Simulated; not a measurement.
# CrRu3: a trial structure relaxed

Where does CrRu3 go from the start given, A15 type (Pm-3n, No. 223)?

Computed with an electronic-structure code (DFT PBE, scalar-relativistic, plane waves, PAW, unless a step's input says otherwise).

1 further run of the same task is left out (it didn't finish).

## (1) The starting structure

It takes space group Pm-3n (No. 223, cubic). Conventional cell: a = 4.717 Å, b = 4.717 Å, c = 4.717 Å, α = 90.00°, β = 90.00°, γ = 90.00°. Cr (site symmetry m-3) is surrounded by 12 Ru at 2.64 Å. Around Ru (site symmetry -4m2) lie 2 Ru at 2.36 Å and 4 Cr at 2.64 Å.

Structure file:

```
Cr Ru
1.0
     4.71672    0.00000    0.00000
     0.00000    4.71672    0.00000
     0.00000    0.00000    4.71672
Cr Ru
2 6
Direct
  0.00000 0.00000 0.00000
  0.50000 0.50000 0.50000
  0.00000 0.50000 0.25000
  0.00000 0.50000 0.75000
  0.25000 0.00000 0.50000
  0.75000 0.00000 0.50000
  0.50000 0.75000 0.00000
  0.50000 0.25000 0.00000
```

## (2) A first look at the start

Input file input.yaml:

```yaml
crystal:
  lattice:
    - [4.7167169509, 0.0, 0.0]
    - [0.0, 4.7167169509, 0.0]
    - [0.0, 0.0, 4.7167169509]
  atoms:
    - { symbol: Cr, position: [0.0, 0.0, 0.0], spin: 3.0 }
    - { symbol: Cr, position: [0.5, 0.5, 0.5], spin: 3.0 }
    - { symbol: Ru, position: [0.0, 0.5, 0.25] }
    - { symbol: Ru, position: [0.0, 0.5, 0.75] }
    - { symbol: Ru, position: [0.25, 0.0, 0.5] }
    - { symbol: Ru, position: [0.75, 0.0, 0.5] }
    - { symbol: Ru, position: [0.5, 0.75, 0.0] }
    - { symbol: Ru, position: [0.5, 0.25, 0.0] }
basis:
  ecutwfc: 420
kpoints:
  mp_grid: { grid: [4, 4, 4] }
hamiltonian:
  xc: pbe
scf:
  occupations: { method: gaussian, width: 0.1 }
  lower_state_search: "off"
output:
  forces: true
  stress: true
  eigenvalues: true
  populations: true
magnetization:
  spin_polarized: true
```

Command:

```
$ dft run input.yaml --threads 1 --pin off --max-ram 2560MiB --backend cpu --events-out ev --progress --plain --runs-dir out
```

Output, shortened:

```text
Warning: RAYON_NUM_THREADS=1 ignored (pool sized by the plan → 1); use --threads N
[...]
Pseudopotentials: kind: paw
Pseudopotential: Cr, paw, valence charge 14, recommended cutoff 420 eV (normal), Cr.paw
Pseudopotential: Ru, paw, valence charge 16, recommended cutoff 420 eV (normal), Ru.paw
Functional definition: PBE
[...]
Crystal: 8 atoms, lattice volume = 104.935 Å³
Basis set: ecut = 420 eV, 2103 PW (Γ), exchange–correlation on 64×64×64 points (8 copies of the dense FFT grid, shifted against one another)
Bands: 78, of which v1, the nominal top of the filled ones, is band 62 counted from 1 (61 counted from 0)
Symmetry: 48 space group operations
Space group: Pm-3n (ITA 223), of the structure as read, at distance tolerance 4.7e-5 Å
Magnetic group: BNS 223.104 (UNI 1606), of the structure as read, at distance tolerance 4.7e-5 Å
k-points: 10 of 64
[...]
WARN: the starting moments were not kept: the SCF closed with an absolute magnetisation of 9.0e-5 μB, where they sum to 6 μB in size (2 sites). That is at most 0.1 of that sum. Measured as dr2_m measures the in/out step, that magnetisation stands 1.3e-9 eV from none, at or under the [...]
  atom   3  Ru    -0.00000000    -0.00000000     0.00000000
  atom   4  Ru    -0.00000000     0.00000000     0.00000000
  atom   5  Ru     0.00000000     0.00000000     0.00000000
  atom   6  Ru    -0.00000000    -0.00000000     0.00000000
  atom   7  Ru    -0.00000000    -0.00000000     0.00000000
  atom   8  Ru     0.00000000    -0.00000000     0.00000000
[...]
--- Stress (GPa, compression-positive) ---
       11.998799      -0.000000       0.000000
       -0.000000      11.998799       0.000000
        0.000000       0.000000      11.998799
  P = ⅓ Tr σ = 11.9988 GPa (119.988 kbar)
--- Band table (eV; the first three rows and the last of 20) ---
[...]
--- Löwdin populations: 8 sites ---
  site symbol       q [e]    m [muB]
     0     Cr     13.8159     0.0000
     1     Cr     13.8159     0.0000
     2     Ru     15.9429    -0.0000
     3     Ru     15.9429    -0.0000
     4     Ru     15.9429    -0.0000
     5     Ru     15.9429    -0.0000
     6     Ru     15.9429    -0.0000
     7     Ru     15.9429    -0.0000
  spilling = 0.005733 (of n_electrons = 124.000000)
```

It took 28 s on 1 thread of Arm Neoverse V1, shared host; peak memory 0.45 GiB.

Per atom:

| atom | Löwdin electrons |
| --- | --- |
| Cr1 | 13.82 |
| Cr2 | 13.82 |
| Ru3 | 15.94 |
| Ru4 | 15.94 |
| Ru5 | 15.94 |
| Ru6 | 15.94 |
| Ru7 | 15.94 |
| Ru8 | 15.94 |

The Löwdin counts miss 0.71 of the 124 electrons, which the atomic orbitals do not span, so they are no charges.

The probe gives pressure 12.0 GPa, largest force 0.00 eV/Å, gap on this mesh none (metal). With stress or forces this large, a rough relaxation on a coarse mesh goes ahead of the careful one.

(Continued in part 2 of 3.)
